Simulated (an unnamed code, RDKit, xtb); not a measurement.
# Isomers of C2H11B2NSi, a sample narrowed down

Which of a sample of isomers of C2H11B2NSi is the most stable in the gas at 298.15 K, and what are its properties? The sample is small against all isomers, and the most stable one of this formula need not be in it.

The funnel: GFN2-xTB relaxations, single points with a density functional, relaxations at B3LYP/def2-SVP, harmonic vibrations (at GFN2-xTB), and a last energy at a higher level. All values are calculated.

1 further run of the same task is left out (set aside as unsound or not needed).

## 1. Candidates

Isomers were taken from a list of plausible structures; this is a sample, not all of them. That gives 4 candidates.

```csv
label,SMILES,spin
c266,BBCCN[SiH3],singlet
c332,NBCBC[SiH3],singlet
c588,BN([SiH3])B(C)C,singlet
c963,BCBCN[SiH3],singlet
```

Candidates are built by distance geometry, with a force field where one applies, in up to four conformers (letters a to d).

## 2. Cheap relaxation of all starts

All 16 starts are relaxed the same way. One of them, c266b (taken from a list of plausible isomers, embedded by distance geometry and UFF), in full:

Contents of start.xyz:

```xyz
17
c266b
C     -1.071999    -2.648027     0.114054
C     -0.539244    -1.138639     0.056632
B      0.828049    -3.969526     1.781519
B      0.076334    -3.718869     0.368336
N      0.007067    -0.840861     1.335788
Si     0.714656     0.883740     1.230279
H      0.536573    -3.259970     2.693110
H      1.631285    -4.779578     1.953962
H      0.335245    -4.519686    -0.561287
H     -1.582953    -2.846450    -0.863229
H     -1.847557    -2.740792     0.920312
H     -1.340166    -0.534111    -0.272232
H      0.286161    -1.168931    -0.702092
H     -0.800544    -0.715115     2.017691
H      1.201878     1.285072     2.540498
H     -0.270481     1.801922     0.732035
H      1.864759     0.825730     0.268224
```

Run with:

```sh
$ xtb start.xyz --gfn 2 --opt
```

The log of the run (excerpt; [...] marks lines left out):

```text
* xtb version 6.7.1
[...]
          :  # basis functions                  41          :
[...]
          :  # electrons                        34          :
[...]
          :  Hamiltonian                  GFN2-xTB          :
[...]
          :  net charge                          0          :
          :  unpaired electrons                  0          :
[...]
   *** convergence criteria satisfied after 12 iterations ***
[...]
   *** GEOMETRY OPTIMIZATION CONVERGED AFTER 43 ITERATIONS ***
[...]
   *** convergence criteria satisfied after 3 iterations ***
[...]
         ::                     SUMMARY                     ::
         :::::::::::::::::::::::::::::::::::::::::::::::::::::
         :: total energy             -17.007428323639 Eh    ::
         :: gradient norm              0.000479247326 Eh/a0 ::
         :: HOMO-LUMO gap              3.144327075603 eV    ::
         ::.................................................::
         :: SCC energy               -17.203335724269 Eh    ::
         :: -> isotropic ES            0.062251485416 Eh    ::
         :: -> anisotropic ES          0.011717365463 Eh    ::
         :: -> anisotropic XC          0.004288175533 Eh    ::
         :: -> dispersion             -0.012456896984 Eh    ::
         :: repulsion energy           0.195907400630 Eh    ::
         :: add. restraining           0.000000000000 Eh    ::
         :: total charge              -0.000000000000 e     ::
         :::::::::::::::::::::::::::::::::::::::::::::::::::::
[...]
        17        2.0000           -0.3252362              -8.8501 (HOMO)
        18                         -0.2096843              -5.7058 (LUMO)
[...]
     #   Z          covCN         q      C6AA      α(0)
     1   6          3.725    -0.146    23.435     6.912
     2   6          3.779     0.008    20.462     6.444
     3   5          3.599     0.102    20.267     7.384
     4   5          2.801     0.174    18.649     7.217
     5   7          3.356    -0.233    26.078     7.585
     6  14          3.628     0.505    97.621    18.956
     7   1          0.929    -0.159     8.161     4.467
     8   1          0.928    -0.146     7.475     4.275
     9   1          0.937    -0.123     6.440     3.968
    10   1          0.924     0.023     2.684     2.562
    11   1          0.924     0.022     2.697     2.568
    12   1          0.924     0.006     2.963     2.692
    13   1          0.924     0.030     2.580     2.512
    14   1          0.861     0.164     1.311     1.793
[...]
     #   Z sym  total        # sym  WBO       # sym  WBO       # sym  WBO
 ---------------------------------------------------------------------------
     1   6      3.939 --     2      1.002     4      0.980    10      0.967
                            11      0.956
     2   6      3.966 --     1      1.002     5      0.993    13      0.982
                            12      0.977
     3   5      3.522 --     4      1.032     7      0.936     8      0.917
                             5      0.578
     4   5      3.136 --     3      1.032     1      0.980     9      0.969
     5   7      3.507 --     2      0.993    14      0.954     6      0.867
                             3      0.578
     6  14      3.608 --    17      0.898    15      0.895    16      0.890
                             5      0.867
     7   1      0.975 --     3      0.936
     8   1      0.979 --     3      0.917
[...]
molecular dipole:
                 x           y           z       tot (Debye)
 q only:       -0.205       1.398       0.022
   full:       -0.796       1.589      -0.245       4.559
molecular quadrupole (traceless):
[...]
          | TOTAL ENERGY              -17.007428323639 Eh   |
          | GRADIENT NORM               0.000479247326 Eh/α |
          | HOMO-LUMO GAP               3.144327075603 eV   |
           -------------------------------------------------
[...]
```

## 3. Distinct minima at GFN2-xTB

16 of the 16 relaxations converged; 4 ended on a minimum already found. 12 distinct structures remain:

```csv
label,start,SMILES after,spin,energy (kcal/mol),note
c588a,drawn,BN([SiH3])B(C)C,singlet,0.0,
c588c,drawn,BN([SiH3])B(C)C,singlet,0.5,
c588d,drawn,BN([SiH3])B(C)C,singlet,2.7,
c332a,drawn,NBCBC[SiH3],singlet,37.7,
c332b,drawn,NBCBC[SiH3],singlet,37.8,
c332d,drawn,NBCBC[SiH3],singlet,37.9,
c266b,drawn,[SiH3][N@@H+]1[BH2-]BCC1,singlet,45.3,bonds changed
c963c,drawn,[BH2][CH2][BH][CH2][NH][SiH3] ‡,singlet,49.8,H-bridged
c963a,drawn,BCBCN[SiH3],singlet,50.5,
c963d,drawn,BCBCN[SiH3],singlet,51.4,
c266d,drawn,BBCCN[SiH3],singlet,53.9,
c266c,drawn,BBCCN[SiH3],singlet,58.2,
```

‡ marks the bonded skeleton alone, with all bonds drawn single: no Lewis structure was assigned that passes a check against the bond lengths.

## 4. Single points on the low minima

A choice of the minima (the low ones first, few conformers of a pattern, up to a cap) and the lowest that fell apart get a single point at r2SCAN-D4/def2-SVP on the tight-binding geometry, and one at HF/STO-3G for comparison. The lowest singlets are also tried as triplets at the same geometry (label ending in t). The first, c588a:

Contents of input.yaml:

```yaml
crystal:
  periodic: [false, false, false]
  atoms:
    - {symbol: C, position_ang: [-0.220732, -2.475309, 0.038823]}
    - {symbol: C, position_ang: [-2.088463, -0.627837, 0.727349]}
    - {symbol: B, position_ang: [1.641704, -0.046881, -0.196847]}
    - {symbol: B, position_ang: [-0.571281, -0.982678, 0.437999]}
    - {symbol: "N", position_ang: [0.451860, 0.024636, 0.564890]}
    - {symbol: Si, position_ang: [0.172358, 1.433407, 1.595607]}
    - {symbol: H, position_ang: [2.450491, 0.795339, -0.086308]}
    - {symbol: H, position_ang: [1.811673, -0.918123, -0.959503]}
    - {symbol: H, position_ang: [-0.574457, 0.979220, 2.771663]}
    - {symbol: H, position_ang: [-0.578857, 2.445633, 0.842359]}
    - {symbol: H, position_ang: [1.474684, 1.954556, 2.004761]}
    - {symbol: H, position_ang: [-0.924692, -3.187297, 0.466210]}
    - {symbol: H, position_ang: [0.783342, -2.776706, 0.325344]}
    - {symbol: H, position_ang: [-0.286471, -2.590842, -1.043175]}
    - {symbol: H, position_ang: [-2.319999, -0.852030, 1.768822]}
    - {symbol: H, position_ang: [-2.771095, -1.226835, 0.127393]}
    - {symbol: H, position_ang: [-2.332829, 0.420110, 0.568574]}
basis:
  gaussian: {orbitals: def2-SVP}
hamiltonian: {xc: {name: r2SCAN}, dispersion: d4}
scf: {lower_state_search: off}
```

Run with:

```sh
$ dft run input.yaml --threads 4 --pin off --max-ram 7830MiB --events-out events.jsonl --progress --plain --runs-dir runs
```

The log of the run (excerpt; [...] marks lines left out):

```text
Warning: RAYON_NUM_THREADS=4 ignored (pool sized by the plan → 4); use --threads N
Functional definition: r2SCAN
  name "r2SCAN"
[...]
1630 factors; their error is unknown
[...]
mean field -12965.55143853 eV, -476.4752269997 hartree, gradient 2.6e-6 eV, S^2 0.000000; 0 other end points of the search recorded, 0 dependent functions left out
reference -12965.55145101 eV, -476.4752274581 hartree; 27, 27 occupied and 116, 116 virtual orbitals, 1630 factors
Total energy: -12965.65668867 eV, -476.4790948708 hartree
Checks for a lower state left out: stability, starts, cluster_reference, orbital_swaps, neighbouring_geometries, increment
```

Wall time 1.6 s (4 threads of Arm Neoverse V2, shared host); peak memory 0.19 GiB.

Relative energies in kcal/mol, each column from its lowest structure that stays in one piece:

```csv
label,SMILES,spin,GFN2-xTB,HF/STO-3G,r2SCAN-D4/def2-SVP
c588a,BN([SiH3])B(C)C,singlet,0.0,0.0,0.0
c588c,BN([SiH3])B(C)C,singlet,0.5,2.2,1.1
c332a,NBCBC[SiH3],singlet,37.7,34.5,19.5
c332b,NBCBC[SiH3],singlet,37.8,35.0,19.7
c588at,BN([SiH3])B(C)C,triplet,–,–,117.3
c332at,NBCBC[SiH3],triplet,–,–,132.4
```

Measured from c588a, GFN2-xTB misplaces c332b by 18 kcal/mol against r2SCAN-D4/def2-SVP, so minima dropped on its energies alone could hide the lowest isomer.

## 5. Refinement at B3LYP/def2-SVP

3 candidates are relaxed at B3LYP/def2-SVP (chosen among the lowest in one piece, one conformer a pattern, with other spins of them). The first, c588a:

Edit input.yaml of step 4 so:

```diff
@@ -7,3 +7,3 @@
     - {symbol: B, position_ang: [-0.571281, -0.982678, 0.437999]}
-    - {symbol: "N", position_ang: [0.451860, 0.024636, 0.564890]}
+    - {symbol: N, position_ang: [0.451860, 0.024636, 0.564890]}
     - {symbol: Si, position_ang: [0.172358, 1.433407, 1.595607]}
@@ -22,3 +22,4 @@
   gaussian: {orbitals: def2-SVP}
-hamiltonian: {xc: {name: r2SCAN}, dispersion: d4}
-scf: {lower_state_search: off}
+hamiltonian: {xc: {name: B3LYP}}
+scf: {lower_state_search: "off"}
+relax: {f_tol: 0.006}
```

Run with:

```sh
$ dft run input.yaml --threads 4 --pin off --max-ram 7830MiB --events-out events.jsonl --progress --plain --runs-dir runs
```

The log of the run (excerpt; [...] marks lines left out):

```text
Warning: RAYON_NUM_THREADS=4 ignored (pool sized by the plan → 4); use --threads N
[...]
Functional definition: B3LYP
  name "B3LYP"
[...]
1595 factors; integrals over basis functions are off by at most 4.1e-4 eV
[...]
mean field -12970.60012977 eV, -476.6607629806 hartree, gradient 8.6e-6 eV, S^2 0.000000; 0 other end points of the search recorded, 0 dependent functions left out
[...]
reference -12970.60043062 eV, -476.6607740364 hartree; 27, 27 occupied and 116, 116 virtual orbitals, 1595 factors
relax step   1: F+E_penalty+E_count = -12970.60012977 eV  Δ(F+E_penalty+E_count) = +0.000e0 eV  max|allowed force component| = 6.927e-1 eV/Å  Δτ_max = 0.0000 Å  (14 SCF iters, accepted)
[...]
relax step   6: F+E_penalty+E_count = -12970.72533453 eV  Δ(F+E_penalty+E_count) = -5.422e-3 eV  max|allowed force component| = 1.085e-1 eV/Å  Δτ_max = 0.0615 Å  (19 SCF iters, accepted)
[...]
Atom 8 at    -0.566023     1.226206     2.753487 Å, force    -0.000070    -0.000238     0.000227 eV/Å
Atom 9 at    -0.731945     2.428162     0.657655 Å, force     0.000337     0.000553     0.000513 eV/Å
Atom 10 at     1.418974     2.204916     1.762445 Å, force    -0.000060    -0.000326    -0.000090 eV/Å
Atom 11 at    -1.029912    -3.185675     0.224591 Å, force    -0.000659    -0.000035     0.000170 eV/Å
Atom 12 at     0.725596    -2.843429     0.110414 Å, force     0.000871     0.000396     0.000557 eV/Å
Atom 13 at    -0.359425    -2.424119    -1.219674 Å, force    -0.000026    -0.000542     0.000401 eV/Å
Atom 14 at    -2.255515    -1.122466     1.863914 Å, force    -0.000161    -0.000430    -0.000247 eV/Å
Atom 15 at    -2.783654    -1.171077     0.187049 Å, force    -0.000183     0.000108    -0.000032 eV/Å
Atom 16 at    -2.343932     0.387831     0.935207 Å, force     0.000830    -0.000037    -0.000015 eV/Å
Dipole moment:    -0.208008    -0.017112     0.069111 e Å
Checks for a lower state left out: stability, starts, cluster_reference, orbital_swaps, neighbouring_geometries, increment
```

Wall time 40 s (4 threads of Arm Neoverse V2, shared host); peak memory 0.37 GiB.

Energy change by step (eV): 0.0000, -0.1051, -0.1144, -0.1198, -0.1107, -0.1252, -0.1273, -0.1281, -0.1285, -0.1288, -0.1289, -0.1289, -0.1290, -0.1291, -0.1292, -0.1292, -0.1292, -0.1293, -0.1293, -0.1293.

After the run. Bond lengths: C1–B4 1.582 Å, C2–B4 1.585 Å, B3–N5 1.426 Å, B4–N5 1.465 Å, N5–Si6 1.792 Å, B3–H7 1.209 Å, B3–H8 1.204 Å, Si6–H9 1.489 Å, Si6–H10 1.491 Å, Si6–H11 1.485 Å, C1–H12 1.102 Å, C1–H13 1.099 Å, C1–H14 1.107 Å, C2–H15 1.108 Å, C2–H16 1.103 Å, C2–H17 1.101 Å. Some angles: C1–B4–C2 117.6°, C1–B4–N5 121.9°, C2–B4–N5 120.4°, B3–N5–B4 122.4°, B3–N5–Si6 117.8°, B4–N5–Si6 119.7°, B4–C1–H12 111.5°, B4–C1–H13 114.9°, B4–C1–H14 108.5°, B4–C2–H15 108.1°.

## 6. Ranking at B3LYP/def2-SVP

| label | spin | r2SCAN-D4/def2-SVP (kcal/mol) | B3LYP/def2-SVP, relaxed (kcal/mol) | time | note |
| --- | --- | --- | --- | --- | --- |
| c588a | singlet | 0.0 | 0.0 | 40 s |  |
| c332a | singlet | 19.5 | 20.9 | 38 s |  |
| c588at | triplet | 117.3 | 79.3 | 1.9 min | rearranged to [CH3][B]1([CH3])[BH2][N]1[SiH3] ‡ |

‡ marks the bonded skeleton alone, with all bonds drawn single: no Lewis structure was assigned that passes a check against the bond lengths.

c588a: Bond lengths: C1–B4 1.582 Å, C2–B4 1.585 Å, B3–N5 1.426 Å, B4–N5 1.465 Å, N5–Si6 1.792 Å, B3–H7 1.209 Å, B3–H8 1.204 Å, Si6–H9 1.489 Å, Si6–H10 1.491 Å, Si6–H11 1.485 Å, C1–H12 1.102 Å, C1–H13 1.099 Å, C1–H14 1.107 Å, C2–H15 1.108 Å, C2–H16 1.103 Å, C2–H17 1.101 Å. Some angles: C1–B4–C2 117.6°, C1–B4–N5 121.9°, C2–B4–N5 120.4°, B3–N5–B4 122.4°, B3–N5–Si6 117.8°, B4–N5–Si6 119.7°, B4–C1–H12 111.5°, B4–C1–H13 114.9°, B4–C1–H14 108.5°, B4–C2–H15 108.1°.

c332a: Bond lengths: C1–B3 1.586 Å, C1–B4 1.563 Å, C2–B4 1.563 Å, B3–N5 1.397 Å, C2–Si6 1.901 Å, N5–H7 1.013 Å, N5–H8 1.014 Å, B3–H9 1.211 Å, C1–H10 1.108 Å, C1–H11 1.104 Å, B4–H12 1.214 Å, C2–H13 1.104 Å, C2–H14 1.104 Å, Si6–H15 1.494 Å, Si6–H16 1.492 Å, Si6–H17 1.493 Å. Some angles: C1–B3–N5 122.1°, B3–C1–B4 109.2°, C1–B4–C2 124.1°, B4–C2–Si6 111.3°, C1–B3–H9 120.7°, N5–B3–H9 117.2°, B3–C1–H10 104.8°, B3–C1–H11 112.4°, B4–C1–H10 107.0°, B4–C1–H11 113.6°.

c588at: Bond lengths: C1–B4 1.599 Å, C2–B4 1.599 Å, B3–N5 1.477 Å, B4–N5 1.490 Å, N5–Si6 1.779 Å, B3–H7 1.215 Å, B3–H8 1.215 Å, Si6–H9 1.486 Å, Si6–H10 1.489 Å, Si6–H11 1.487 Å, C1–H12 1.108 Å, C1–H13 1.100 Å, C1–H14 1.103 Å, C2–H15 1.108 Å, C2–H16 1.103 Å, C2–H17 1.100 Å. Some angles: C1–B4–C2 120.7°, C1–B4–N5 117.8°, C2–B4–N5 117.8°, B3–N5–B4 85.7°, B3–N5–Si6 134.8°, B4–N5–Si6 139.5°, B4–C1–H12 109.8°, B4–C1–H13 113.7°, B4–C1–H14 110.2°, B4–C2–H15 109.8°.

## 7. Are they minima? Harmonic frequencies

The lowest few in one piece go on as finalists. In this search the thermal terms come from GFN2-xTB at its own nearest minimum. The first, c588a:

Contents of start.xyz:

```xyz
17
c588a
C     -0.277862    -2.455477    -0.115798
C     -2.069713    -0.676563     0.867036
B      1.756122    -0.140012    -0.017107
B     -0.576877    -1.009174     0.450441
N      0.476291    -0.000718     0.595897
Si     0.131145     1.524528     1.471576
H      2.565618     0.752806     0.073163
H      2.038349    -1.127377    -0.646335
H     -0.566023     1.226206     2.753487
H     -0.731945     2.428162     0.657655
H      1.418974     2.204916     1.762445
H     -1.029912    -3.185675     0.224591
H      0.725596    -2.843429     0.110414
H     -0.359425    -2.424119    -1.219674
H     -2.255515    -1.122466     1.863914
H     -2.783654    -1.171077     0.187049
H     -2.343932     0.387831     0.935207
```

Run with:

```sh
$ xtb start.xyz --gfn 2 --ohess tight
```

The log of the run (excerpt; [...] marks lines left out):

```text
* xtb version 6.7.1
[...]
          :  # basis functions                  41          :
[...]
          :  # electrons                        34          :
[...]
          :  Hamiltonian                  GFN2-xTB          :
[...]
          :  net charge                          0          :
          :  unpaired electrons                  0          :
[...]
   *** convergence criteria satisfied after 14 iterations ***
[...]
   *** GEOMETRY OPTIMIZATION CONVERGED AFTER 21 ITERATIONS ***
[...]
   *** convergence criteria satisfied after 3 iterations ***
[...]
         ::                     SUMMARY                     ::
         :::::::::::::::::::::::::::::::::::::::::::::::::::::
         :: total energy             -17.079682950282 Eh    ::
         :: gradient norm              0.000231390201 Eh/a0 ::
         :: HOMO-LUMO gap              4.405738267517 eV    ::
         ::.................................................::
         :: SCC energy               -17.300236733331 Eh    ::
         :: -> isotropic ES            0.065770144141 Eh    ::
         :: -> anisotropic ES          0.009612433917 Eh    ::
         :: -> anisotropic XC          0.005048801623 Eh    ::
         :: -> dispersion             -0.011353106214 Eh    ::
         :: repulsion energy           0.220553783048 Eh    ::
         :: add. restraining           0.000000000000 Eh    ::
         :: total charge               0.000000000000 e     ::
         :::::::::::::::::::::::::::::::::::::::::::::::::::::
[...]
        17        2.0000           -0.3854043             -10.4874 (HOMO)
        18                         -0.2234966              -6.0817 (LUMO)
[...]
molecular dipole:
                 x           y           z       tot (Debye)
 q only:       -0.336       0.371       0.418
   full:       -0.381       0.098       0.217       1.143
molecular quadrupole (traceless):
[...]
          | TOTAL ENERGY              -17.079682950286 Eh   |
          | TOTAL ENTHALPY            -16.940221271430 Eh   |
          | TOTAL FREE ENERGY         -16.985052966813 Eh   |
          | GRADIENT NORM               0.000231412493 Eh/α |
[...]
```

## 8. Zero-point energy and free-energy terms

As xtb prints them, at 298.15 K, with its own treatment of low modes:

```csv
label,SMILES,spin,lowest mode (cm⁻¹),zero-point (kcal/mol),G − E (kcal/mol)
c588a,BN([SiH3])B(C)C,singlet,54,80.7,59.4
c332a,NBCBC[SiH3],singlet,27,81.0,59.4
c588at,[CH3][B]1([CH3])[BH2][N]1[SiH3] ‡,triplet,18i,78.7,56.7
```

‡ marks the bonded skeleton alone, with all bonds drawn single: no Lewis structure was assigned that passes a check against the bond lengths.

c588at keeps an imaginary mode, a small one that points to a nearly free motion; the harmonic terms are rough for it.

## 9. Last filter: a higher level

Single points at CCSD(T)/def2-SVP + MP2/def2-TZVPP - MP2/def2-SVP on the refined geometries decide the order.

c588a, CCSD(T)/def2-SVP:

Contents of input.yaml:

```yaml
basis:
  gaussian:
    orbitals: def2-SVP
crystal:
  periodic: [false, false, false]
  atoms:
    - {symbol: C, position_ang: [-0.277862, -2.455477, -0.115798]}
    - {symbol: C, position_ang: [-2.069713, -0.676563, 0.867036]}
    - {symbol: B, position_ang: [1.756122, -0.140012, -0.017107]}
    - {symbol: B, position_ang: [-0.576877, -1.009174, 0.450441]}
    - {symbol: N, position_ang: [0.476291, -0.000718, 0.595897]}
    - {symbol: Si, position_ang: [0.131145, 1.524528, 1.471576]}
    - {symbol: H, position_ang: [2.565618, 0.752806, 0.073163]}
    - {symbol: H, position_ang: [2.038349, -1.127377, -0.646335]}
    - {symbol: H, position_ang: [-0.566023, 1.226206, 2.753487]}
    - {symbol: H, position_ang: [-0.731945, 2.428162, 0.657655]}
    - {symbol: H, position_ang: [1.418974, 2.204916, 1.762445]}
    - {symbol: H, position_ang: [-1.029912, -3.185675, 0.224591]}
    - {symbol: H, position_ang: [0.725596, -2.843429, 0.110414]}
    - {symbol: H, position_ang: [-0.359425, -2.424119, -1.219674]}
    - {symbol: H, position_ang: [-2.255515, -1.122466, 1.863914]}
    - {symbol: H, position_ang: [-2.783654, -1.171077, 0.187049]}
    - {symbol: H, position_ang: [-2.343932, 0.387831, 0.935207]}
correlation:
  method: ccsd_t
  frozen_orbitals: {Si: 5, C: 1, H: 0, "N": 1, B: 1}
```

Run with:

```sh
$ dft run input.yaml --threads 4 --pin off --max-ram 7830MiB --events-out events.jsonl --progress --plain --runs-dir runs
```

The log of the run (excerpt; [...] marks lines left out):

```text
Warning: RAYON_NUM_THREADS=4 ignored (pool sized by the plan → 4); use --threads N
Functional definition: HF
  name "HF"
[...]
1456 factors; integrals over basis functions are off by at most 1.2e-3 eV
[...]
mean field -12918.91765227 eV, -474.7614669641 hartree, gradient 2.8e-6 eV, S^2 0.000000; 0 other end points of the search recorded, 0 dependent functions left out
10 core orbitals not correlated: weight in the atoms' cores, before any rotation towards them, 1.000 or more for the frozen orbitals, at most 0.000 for the correlated occupied ones
reference -12918.91765227 eV, -474.7614669641 hartree; 17, 17 occupied and 116, 116 virtual orbitals, 1456 factors
second order -19.77243361 eV of doubles, -0.00000000 eV of singles
cycle   1  -21.23039017 eV  change    -1.5e0 eV  update   1.0e-1
[...]
cycle   9  -21.96763953 eV  change    3.6e-6 eV  update   2.1e-5
perturbative correction -0.65476169 eV, -0.0240620484 hartree
Total energy: -12941.54005349 eV, -475.5928248750 hartree
```

Wall time 19 s (4 threads of Arm Neoverse V2, shared host); peak memory 1.1 GiB.

(Part 1 of 2 ends here.)
